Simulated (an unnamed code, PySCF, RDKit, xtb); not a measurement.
**BSiCF2: a search for the lowest isomer**

Only the formula BSiCF2 is given (odd number of electrons). Aim: find the structure of lowest free energy at 298.15 K, then its properties.

The funnel: GFN2-xTB relaxations, single points with a density functional, relaxations at r2SCAN-D4/def2-SVP, harmonic vibrations, and a last energy at a higher level. All values are calculated.

6 further runs of the same task are left out: 6 set aside as unsound or not needed.

**1. Candidates**

A program enumerates the bonding patterns with one Lewis structure each (two rings at most, one unusual centre or charged pair), with their diastereomers. O–O, O–halogen and N–halogen bonds and N–N–N chains are not drawn. That gives 21 candidates.

c031 B#C[Si](F)F; c127 [C]#[Si]B(F)F; c139 F[Si]1(F)B=[C]1; c154 [B+]=[Si-](/F)=[C]/F; c243 [C]#[B-][Si+](F)F; c314 F[B]C(F)=[Si]; c329 FB1[C]=[Si]1F; c384 FC1=B[Si]1F; c418 FB=C=[Si]F; c422 [B]=[Si]=C(F)F; c441 FB(F)C#[Si]; c535 F[C](F)B=[Si]; c556 F[B][Si]#CF; c594 [B]=C(F)[Si]F; c597 F[B-]1(F)[C]=[Si+]1; c695 F/[C]=B\[Si]F; c740 F/[C]=B/[Si]F; c829 [C]#[Si-](F)[B+]F; c851 [B+]=[Si-](/F)=[C]\F; c852 FB1[Si]=C1F; c924 FC1(F)B=[Si]1.

Candidates are built by distance geometry, with a force field where one applies, in up to four conformers (letters a to d). 16 starts with atoms placed at random are added, to find patterns that the rules miss.

**2. Cheap relaxation of all starts**

All 63 starts are relaxed the same way. One of them, c535b (enumerated, embedded by distance geometry and UFF), in full:

start.xyz reads:

```xyz
5
c535b
C     -2.138262    -0.747953     0.055304
B     -1.877419     0.475146     1.157573
F     -1.840834    -0.707207    -1.218452
F     -3.708266    -0.634137     0.081066
Si    -1.243112     2.208436     1.090459
```

Launch:

```bash
xtb start.xyz --gfn 2 --opt --uhf 1
```

Log, shortened:

```text
* xtb version 6.7.1
[...]
          :  # basis functions                  26          :
[...]
          :  # electrons                        25          :
[...]
          :  Hamiltonian                  GFN2-xTB          :
[...]
          :  net charge                          0          :
          :  unpaired electrons                  1          :
[...]
   *** convergence criteria satisfied after 21 iterations ***
[...]
   *** GEOMETRY OPTIMIZATION CONVERGED AFTER 16 ITERATIONS ***
[...]
   *** convergence criteria satisfied after 3 iterations ***
[...]
         ::                     SUMMARY                     ::
         :::::::::::::::::::::::::::::::::::::::::::::::::::::
         :: total energy             -14.413580065388 Eh    ::
         :: gradient norm              0.000645360396 Eh/a0 ::
         :: HOMO-LUMO gap              1.071888934879 eV    ::
         ::.................................................::
         :: SCC energy               -14.486376406032 Eh    ::
         :: -> isotropic ES            0.037978530333 Eh    ::
         :: -> anisotropic ES         -0.002366817162 Eh    ::
         :: -> anisotropic XC         -0.024715133915 Eh    ::
         :: -> dispersion             -0.002764388597 Eh    ::
         :: repulsion energy           0.072796340643 Eh    ::
         :: add. restraining           0.000000000000 Eh    ::
         :: total charge               0.000000000000 e     ::
         :::::::::::::::::::::::::::::::::::::::::::::::::::::
[...]
        13        1.0000           -0.3010127              -8.1910 (HOMO)
        14                         -0.2616215              -7.1191 (LUMO)
[...]
     #   Z          covCN         q      C6AA      α(0)
     1   6 C        2.474     0.196    24.046     8.006
     2   5 B        1.861     0.032    43.331    13.863
     3   9 F        0.785    -0.254    11.811     4.060
     4   9 F        0.785    -0.246    11.721     4.044
     5  14 Si       0.953     0.272   229.875    32.944
[...]
     #   Z sym  total        # sym  WBO       # sym  WBO       # sym  WBO
 ---------------------------------------------------------------------------
     1   6 C    3.684 --     2 B    1.685     4 F    0.936     3 F    0.924
                             5 Si   0.139
     2   5 B    3.413 --     1 C    1.685     5 Si   1.587
     3   9 F    1.074 --     1 C    0.924
     4   9 F    1.085 --     1 C    0.936
     5  14 Si   1.804 --     2 B    1.587     1 C    0.139
 ---------------------------------------------------------------------------
[...]
molecular dipole:
                 x           y           z       tot (Debye)
 q only:        0.981       1.953       1.211
   full:        0.782       1.617       1.027       5.259
molecular quadrupole (traceless):
[...]
          | TOTAL ENERGY              -14.413580065388 Eh   |
          | GRADIENT NORM               0.000645360396 Eh/α |
          | HOMO-LUMO GAP               1.071888934879 eV   |
           -------------------------------------------------
[...]
```

**3. Distinct minima at GFN2-xTB**

62 of the 63 relaxations converged; 44 ended on a minimum already found. 18 distinct structures remain:

```tsv
label	start	SMILES after	spin	energy (kcal/mol)	note
c329a	drawn and random	FB=C=[Si]F	doublet	0.0	bonds changed
c441b	drawn	FB(F)C#[Si]	doublet	4.8	
c139b	drawn and random	B#C[Si](F)F	doublet	19.2	bonds changed
c695c	drawn and random	F/[C]=B\[Si]F	doublet	36.7	
c243a	drawn and random	[C][B][Si]([F])[F] ‡	doublet	40.7	
c314a	drawn and random	[F][B][C]([F])[Si] ‡	doublet	42.1	
c127a	drawn	[C]#[Si]B(F)F	doublet	42.8	
c852a	drawn and random	FB1[Si]=C1F	doublet	43.6	
c384a	drawn	FC1=B[Si]1F	doublet	54.5	
c535b	drawn	F[C](F)B=[Si]	doublet	67.1	
c924b	drawn	F[C](F)B=[Si]	doublet	67.1	bonds changed
c829a	drawn	[C][Si]([F])[B][F] ‡	doublet	77.6	
c556a	drawn	F[B][Si]#CF	doublet	80.4	
c065	random	[C][B][F][Si][F] ‡	doublet	98.7	
c851a	drawn	[B][Si]([F])[C][F] ‡	doublet	119.4	
c422b	drawn	[B]=[Si]=C(F)F	doublet	122.6	
c422a	drawn	[B]=[Si]=C(F)F	doublet	123.2	
c460	random	[F][C][F][B][Si] ‡	doublet	168.0
```

‡ marks the bonded skeleton alone, with all bonds drawn single: no Lewis structure was assigned that passes a check against the bond lengths.

GFN2-xTB has no spin polarisation, so it can't rank spin states and is rough for open shells.

**4. Second filter: single points**

A choice of the minima (the low ones first, few conformers of a pattern, up to a cap) and the lowest that fell apart get a single point at r2SCAN-D4/def2-SVP on the tight-binding geometry, and one at HF/STO-3G for comparison. The first, c329a:

input.yaml reads:

```yaml
crystal:
  periodic: [false, false, false]
  atoms:
    - symbol: C
      position_ang: [-2.304930, 0.015477, 0.160440]
    - symbol: B
      position_ang: [-2.947727, -1.045171, -0.399810]
    - symbol: F
      position_ang: [-3.323971, -2.181779, -0.901266]
    - symbol: F
      position_ang: [-0.642567, 2.057573, 1.346245]
    - symbol: Si
      position_ang: [-2.107386, 1.647705, 0.772345]
basis:
  gaussian: {orbitals: def2-SVP}
magnetization: {spin_polarized: true, initial_magnetization: 1}
hamiltonian: {xc: {name: r2SCAN}, dispersion: d4}
scf: {lower_state_search: off}
output: {orbitals: {seedname: orbitals}}
```

Launch:

```bash
dft run input.yaml --threads 1 --pin off --max-ram 2610MiB --events-out events.jsonl --progress --plain --runs-dir runs
```

Log, shortened:

```text
Warning: RAYON_NUM_THREADS=1 ignored (pool sized by the plan → 1); use --threads N
Functional definition: r2SCAN
  name "r2SCAN"
[...]
804 factors; their error is unknown
[...]
mean field -15011.60366193 eV, -551.6662593455 hartree, gradient 8.7e-6 eV, S^2 0.760032; 0 other end points of the search recorded, 0 dependent functions left out
reference -15011.60367219 eV, -551.6662597224 hartree; 22, 21 occupied and 52, 53 virtual orbitals, 804 factors
Total energy: -15011.62876522 eV, -551.6671818742 hartree
Checks for a lower state left out: stability, starts, cluster_reference, orbital_swaps, neighbouring_geometries, increment
```

It took 6.3 s on 1 thread of AMD EPYC (Zen 3), shared host.

Relative energies in kcal/mol, each column from its lowest structure that stays in one piece:

```tsv
label	SMILES	spin	GFN2-xTB	HF/STO-3G	r2SCAN-D4/def2-SVP
c441b	FB(F)C#[Si]	doublet	4.8	0.0	0.0
c329a	FB=C=[Si]F	doublet	0.0	52.7	12.8
c139b	B#C[Si](F)F	doublet	19.2	122.2	43.7
c695c	F/[C]=B\[Si]F	doublet	36.7	105.6	84.2
```

**5. A second chance for lost patterns**

Some ordinary bonding patterns rearranged or fell apart under GFN2-xTB. Their starts are relaxed at r2SCAN-D4/def2-SVP instead (label ending in r). The first, c139ar:

input.yaml reads:

```yaml
crystal:
  periodic: [false, false, false]
  atoms:
    - {symbol: C, position_ang: [-1.286761, 0.059924, 1.397137]}
    - {symbol: B, position_ang: [-1.234297, 1.206153, 0.719572]}
    - {symbol: F, position_ang: [-2.038620, -0.412068, -1.547284]}
    - {symbol: F, position_ang: [-4.146404, -0.399302, 0.353562]}
    - {symbol: Si, position_ang: [-2.543625, -0.004588, 0.082360]}
basis:
  gaussian:
    orbitals: def2-SVP
magnetization:
  spin_polarized: true
  initial_magnetization: 1
hamiltonian:
  xc: r2scan
  dispersion: d4
relax:
  f_tol: 0.01
output: {orbitals: {seedname: orbitals}}
```

Launch:

```bash
dft run input.yaml --threads 1 --pin off --max-ram 2610MiB --events-out events.jsonl --progress --plain --runs-dir runs
```

Log, shortened:

```text
Warning: RAYON_NUM_THREADS=1 ignored (pool sized by the plan → 1); use --threads N
[...]
Functional definition: r2SCAN
  name "r2SCAN"
[...]
804 factors; their error is unknown
[...]
mean field -15009.68295663 eV, -551.5956747275 hartree, gradient 4.4e-5 eV, S^2 0.792755; 0 other end points of the search recorded, 0 dependent functions left out
[...]
reference -15009.68296555 eV, -551.5956750554 hartree; 22, 21 occupied and 52, 53 virtual orbitals, 804 factors
relax step   1: F+E_penalty+E_count = -15009.70913878 eV  Δ(F+E_penalty+E_count) = +0.000e0 eV  max|allowed force component| = 4.135e0 eV/Å  Δτ_max = 0.0000 Å  (41 SCF iters, accepted)
[...]
relax step   7: F+E_penalty+E_count = -15010.68453483 eV  Δ(F+E_penalty+E_count) = -4.467e-5 eV  max|allowed force component| = 1.184e-2 eV/Å  Δτ_max = 0.0022 Å  (36 SCF iters, accepted)
[...]
relax step   8: F+E_penalty+E_count = -15010.68454224 eV  Δ(F+E_penalty+E_count) = -7.411e-6 eV  max|allowed force component| = 8.037e-4 eV/Å  Δτ_max = 0.0009 Å  (29 SCF iters, accepted)
804 factors; their error is unknown
[...]
mean field -15010.65771987 eV, -551.6314966159 hartree, gradient 5.1e-5 eV, S^2 0.765287; 1 other end points of the search recorded, 0 dependent functions left out
[...]
reference -15010.65772903 eV, -551.6314969527 hartree; 22, 21 occupied and 52, 53 virtual orbitals, 804 factors
Total energy: -15010.68455140 eV, -551.6324826567 hartree
Atom 0 at    -1.249819     0.038647     1.242594 Å, force     0.000545     0.000285     0.000357 eV/Å
Atom 1 at    -1.273285     1.405321     0.993352 Å, force    -0.000347    -0.000541    -0.000115 eV/Å
Atom 2 at    -2.250266    -0.569877    -1.495767 Å, force     0.000174     0.000117     0.000410 eV/Å
Atom 3 at    -4.031024    -0.286820     0.228498 Å, force     0.000372     0.000190     0.000152 eV/Å
Atom 4 at    -2.445313    -0.137152     0.036670 Å, force    -0.000745    -0.000051    -0.000804 eV/Å
Dipole moment:    -0.081161     0.098490    -0.100073 e Å
```

Run time: 2 min. Hardware: 1 thread of AMD EPYC (Zen 3), shared host.

Energies at r2SCAN-D4/def2-SVP after that relaxation, from the lowest structure of the screen (which was not relaxed at this level):

```tsv
label	SMILES	spin	energy (kcal/mol)
c139ar	F[Si]1(F)B=[C]1	doublet	34.6
```

**6. Third filter: density-functional geometries**

3 candidates are relaxed at r2SCAN-D4/def2-SVP (chosen among the lowest in one piece). The first, c441b:

input.yaml reads:

```yaml
crystal:
  periodic: [false, false, false]
  atoms:
    - symbol: C
      position_ang: [-1.751699, 0.513684, 0.879366]
    - symbol: B
      position_ang: [-2.663456, -0.334723, 0.070628]
    - symbol: F
      position_ang: [-2.823373, -0.155669, -1.254914]
    - symbol: F
      position_ang: [-3.399401, -1.332873, 0.560409]
    - symbol: Si
      position_ang: [-0.653697, 1.851466, 0.691739]
basis:
  gaussian:
    orbitals: def2-SVP
relax:
  f_tol: 0.003
magnetization:
  spin_polarized: true
  initial_magnetization: 1
hamiltonian:
  xc: {name: r2SCAN}
  dispersion: d4
```

Launch:

```bash
dft run input.yaml --threads 1 --pin off --max-ram 2610MiB --events-out events.jsonl --progress --plain --runs-dir runs
```

Log, shortened:

```text
Warning: RAYON_NUM_THREADS=1 ignored (pool sized by the plan → 1); use --threads N
[...]
Functional definition: r2SCAN
  name "r2SCAN"
[...]
804 factors; their error is unknown
[...]
mean field -15012.15801730 eV, -551.6866315296 hartree, gradient 1.3e-5 eV, S^2 0.780197; 3 other end points of the search recorded, 0 dependent functions left out
[...]
reference -15012.15802727 eV, -551.6866318961 hartree; 22, 21 occupied and 52, 53 virtual orbitals, 804 factors
relax step   1: F+E_penalty+E_count = -15012.18434370 eV  Δ(F+E_penalty+E_count) = +0.000e0 eV  max|allowed force component| = 1.585e0 eV/Å  Δτ_max = 0.0000 Å  (96 SCF iters, accepted)
[...]
relax step   6: F+E_penalty+E_count = -15012.44339665 eV  Δ(F+E_penalty+E_count) = -3.331e-5 eV  max|allowed force component| = 7.270e-3 eV/Å  Δτ_max = 0.0031 Å  (44 SCF iters, accepted)
[...]
relax step   7: F+E_penalty+E_count = -15012.44340073 eV  Δ(F+E_penalty+E_count) = -4.078e-6 eV  max|allowed force component| = 3.337e-4 eV/Å  Δτ_max = 0.0007 Å  (41 SCF iters, accepted)
804 factors; their error is unknown
[...]
mean field -15012.41748521 eV, -551.6961667995 hartree, gradient 2.0e-5 eV, S^2 0.756620; 6 other end points of the search recorded, 0 dependent functions left out
[...]
reference -15012.41749524 eV, -551.6961671680 hartree; 22, 21 occupied and 52, 53 virtual orbitals, 804 factors
Total energy: -15012.44341075 eV, -551.6971195456 hartree
Atom 0 at    -1.708379     0.670695     0.494805 Å, force     0.000183     0.000158     0.000096 eV/Å
Atom 1 at    -2.696968    -0.340142    -0.054028 Å, force     0.000116     0.000218    -0.000217 eV/Å
Atom 2 at    -3.007902    -0.370150    -1.345145 Å, force     0.000004     0.000035    -0.000135 eV/Å
Atom 3 at    -3.285408    -1.229739     0.737754 Å, force    -0.000096    -0.000203     0.000334 eV/Å
Atom 4 at    -0.592968     1.811222     1.113842 Å, force    -0.000207    -0.000209    -0.000078 eV/Å
Dipole moment:     0.277724     0.283970     0.154170 e Å
```

It took 2 min on 1 thread of AMD EPYC (Zen 3), shared host.

Energy change by step (eV): 0.0000, -0.0890, -0.1126, -0.2568, -0.2590, -0.2591, -0.2591.

After the run. Bond lengths: C1–B2 1.517 Å, B2–F3 1.328 Å, B2–F4 1.328 Å, C1–Si5 1.711 Å. Angles: C1–B2–F3 121.3°, C1–B2–F4 121.3°, F3–B2–F4 117.4°, B2–C1–Si5 180.0°.

**7. The relaxed candidates**

```tsv
label	spin	r2SCAN-D4/def2-SVP (kcal/mol)	r2SCAN-D4/def2-SVP, relaxed (kcal/mol)	time
c441b	doublet	0.0	0.0	2 min
c329a	doublet	12.8	15.8	2.9 min
c139ar	doublet	34.6	40.6	13 s
```

c441b: Bond lengths: C1–B2 1.517 Å, B2–F3 1.328 Å, B2–F4 1.328 Å, C1–Si5 1.711 Å. Angles: C1–B2–F3 121.3°, C1–B2–F4 121.3°, F3–B2–F4 117.4°, B2–C1–Si5 180.0°.

c329a: Bond lengths: C1–B2 1.395 Å, B2–F3 1.286 Å, C1–Si5 1.709 Å, F4–Si5 1.627 Å. Angles: C1–B2–F3 172.9°, B2–C1–Si5 111.7°, C1–Si5–F4 122.6°.

c139ar: Bond lengths: C1–B2 1.389 Å, C1–Si5 1.707 Å, F3–Si5 1.604 Å, F4–Si5 1.604 Å. Angles: B2–C1–Si5 87.9°, C1–Si5–F3 128.1°, C1–Si5–F4 128.1°, F3–Si5–F4 102.1°. A long bond or contact: B2–Si5 2.161 Å.

**8. Vibrations and thermal terms**

The lowest few in one piece go on as finalists. Harmonic vibrations at r2SCAN-D4/def2-SVP test each finalist and give the zero-point energy and the thermal terms. The first, c441b:

input.yaml reads:

```yaml
crystal:
  periodic: [false, false, false]
  atoms:
    - {symbol: C, position_ang: [-1.708379, 0.670695, 0.494805]}
    - {symbol: B, position_ang: [-2.696968, -0.340142, -0.054028]}
    - {symbol: F, position_ang: [-3.007902, -0.370150, -1.345145]}
    - {symbol: F, position_ang: [-3.285408, -1.229739, 0.737754]}
    - {symbol: Si, position_ang: [-0.592968, 1.811222, 1.113842]}
basis:
  gaussian: {orbitals: def2-SVP}
hamiltonian: {xc: r2scan, dispersion: d4}
magnetization: {spin_polarized: true, initial_magnetization: 1}
scf: {lower_state_search: off}
phonons: {}
```

Launch:

```bash
dft run input.yaml --threads 1 --pin off --max-ram 2610MiB --events-out events.jsonl --progress --plain --runs-dir runs
```

Log, shortened:

```text
Warning: RAYON_NUM_THREADS=1 ignored (pool sized by the plan → 1); use --threads N
Functional definition: r2SCAN
  name "r2SCAN"
[...]
804 factors; their error is unknown
[...]
mean field -15012.41751234 eV, -551.6961677964 hartree, gradient 3.3e-6 eV, S^2 0.756620; 0 other end points of the search recorded, 0 dependent functions left out
[...]
reference -15012.41752261 eV, -551.6961681737 hartree; 22, 21 occupied and 52, 53 virtual orbitals, 804 factors
[...]
804 factors; their error is unknown
mean field -15012.41742020 eV, -551.6961644102 hartree, gradient 3.6e-6 eV, S^2 0.756605; 0 other end points of the search recorded, 0 dependent functions left out
[...]
reference -15012.41743046 eV, -551.6961647875 hartree; 22, 21 occupied and 52, 53 virtual orbitals, 804 factors
[...]
804 factors; their error is unknown
[...]
mean field -15012.41749445 eV, -551.6961671390 hartree, gradient 1.8e-6 eV, S^2 0.756607; 0 other end points of the search recorded, 0 dependent functions left out
[...]
reference -15012.41750472 eV, -551.6961675163 hartree; 22, 21 occupied and 52, 53 virtual orbitals, 804 factors
Total energy: -15012.44343812 eV, -551.6971205514 hartree
Atom 0 at    -1.708379     0.670695     0.494805 Å, force    -0.000210    -0.000230    -0.000176 eV/Å
Atom 1 at    -2.696968    -0.340142    -0.054028 Å, force     0.000062     0.000077     0.000079 eV/Å
Atom 2 at    -3.007902    -0.370150    -1.345145 Å, force    -0.000003    -0.000001    -0.000026 eV/Å
Atom 3 at    -3.285408    -1.229739     0.737754 Å, force     0.000074     0.000077     0.000020 eV/Å
Atom 4 at    -0.592968     1.811222     1.113842 Å, force     0.000077     0.000076     0.000102 eV/Å
Dipole moment:     0.277728     0.283974     0.154171 e Å
Vibrations: 104.03 158.81 380.65 413.62 637.60 651.87 1130.71 1383.23 1464.16 cm⁻¹, zero-point energy 0.392080 eV
Checks for a lower state left out: stability, starts, cluster_reference, orbital_swaps, neighbouring_geometries, increment
```

It took 3.1 min on 1 thread of AMD EPYC (Zen 3), shared host.

**9. Zero-point energy and free-energy terms**

At 298.15 K and 1 atm, ideal gas, rigid rotor and harmonic oscillator:

```tsv
label	SMILES	spin	point group	lowest mode (cm⁻¹)	zero-point (kcal/mol)	G − E (kcal/mol)
c441b	FB(F)C#[Si]	doublet	C2v	104	9.0	-9.5
c329a	FB=C=[Si]F	doublet	Cs	42	8.4	-11.2
c139ar	F[Si]1(F)B=[C]1	doublet	Cs	102	8.1	-10.5
```

**10. Energies at the top level**

Single points at CCSD(T)/def2-SVP on the refined geometries decide the order.

c441b, CCSD(T)/def2-SVP:

input.yaml: that of step 8 with these lines changed.

```diff
@@ -1 +1,3 @@
+basis:
+  gaussian: {orbitals: def2-SVP}
 crystal:
@@ -8,7 +10,5 @@
     - {symbol: Si, position_ang: [-0.592968, 1.811222, 1.113842]}
-basis:
-  gaussian: {orbitals: def2-SVP}
-hamiltonian: {xc: r2scan, dispersion: d4}
+total_charge: 0
 magnetization: {spin_polarized: true, initial_magnetization: 1}
-scf: {lower_state_search: off}
-phonons: {}
+correlation: {method: ccsd_t, frozen_orbitals: {F: 1, B: 1, Si: 5, C: 1}}
+scf: {omitted_lower_state_checks: [cluster_reference]}
```

Launch:

```bash
dft run input.yaml --threads 1 --pin off --max-ram 2610MiB --events-out events.jsonl --progress --plain --runs-dir runs
```

Log, shortened:

```text
Warning: RAYON_NUM_THREADS=1 ignored (pool sized by the plan → 1); use --threads N
Functional definition: HF
  name "HF"
[...]
706 factors; integrals over basis functions are off by at most 7.8e-4 eV
[...]
mean field -14968.75331441 eV, -550.0915381193 hartree, gradient 2.3e-6 eV, S^2 0.923322; 11 other end points of the search recorded, 0 dependent functions left out
9 core orbitals not correlated: weight in the atoms' cores, before any rotation towards them, 1.000 or more for the frozen orbitals, at most 0.000 for the correlated occupied ones
reference -14968.75331441 eV, -550.0915381193 hartree; 13, 12 occupied and 52, 53 virtual orbitals, 706 factors
second order -16.49279705 eV of doubles, -0.00000000 eV of singles
cycle   1  -16.78089744 eV  change   -2.9e-1 eV  update   1.2e-1
[...]
cycle  15  -17.47634935 eV  change   -8.3e-6 eV  update   4.9e-6
perturbative correction -0.48563147 eV, -0.0178466273 hartree
Total energy: -14986.71529523 eV, -550.7516287391 hartree
Checks for a lower state left out: cluster_reference
```

Wall time 43 s (1 thread of AMD EPYC (Zen 3), shared host).

**11. c441b at MP2/def2-TZVPP**

input.yaml reads:

```yaml
crystal:
  periodic: [false, false, false]
  atoms:
    - {symbol: C, position_ang: [-1.708379, 0.670695, 0.494805]}
    - {symbol: B, position_ang: [-2.696968, -0.340142, -0.054028]}
    - {symbol: F, position_ang: [-3.007902, -0.370150, -1.345145]}
    - {symbol: F, position_ang: [-3.285408, -1.229739, 0.737754]}
    - {symbol: Si, position_ang: [-0.592968, 1.811222, 1.113842]}
basis:
  gaussian: {orbitals: def2-TZVPP}
magnetization: {spin_polarized: true, initial_magnetization: 1}
correlation: {method: mp2, frozen_orbitals: {F: 1, B: 1, Si: 5, C: 1}}
```

Launch:

```bash
dft run input.yaml --threads 1 --pin off --max-ram 2610MiB --events-out events.jsonl --progress --plain --runs-dir runs
```

Log, shortened:

```text
Warning: RAYON_NUM_THREADS=1 ignored (pool sized by the plan → 1); use --threads N
Functional definition: HF
  name "HF"
[...]
1065 factors; integrals over basis functions are off by at most 1.2e-3 eV
[...]
mean field -14980.25817481 eV, -550.5143339406 hartree, gradient 3.9e-6 eV, S^2 0.911685; 11 other end points of the search recorded, 0 dependent functions left out
9 core orbitals not correlated: weight in the atoms' cores, before any rotation towards them, 1.000 or more for the frozen orbitals, at most 0.000 for the correlated occupied ones
reference -14980.25817481 eV, -550.5143339406 hartree; 13, 12 occupied and 144, 145 virtual orbitals, 1065 factors
second order -21.43893959 eV of doubles, -0.00000000 eV of singles
Total energy: -15001.69711440 eV, -551.3022004386 hartree
```

Run time: 74 s. Hardware: 1 thread of AMD EPYC (Zen 3), shared host.

[end of part 1 of 2]
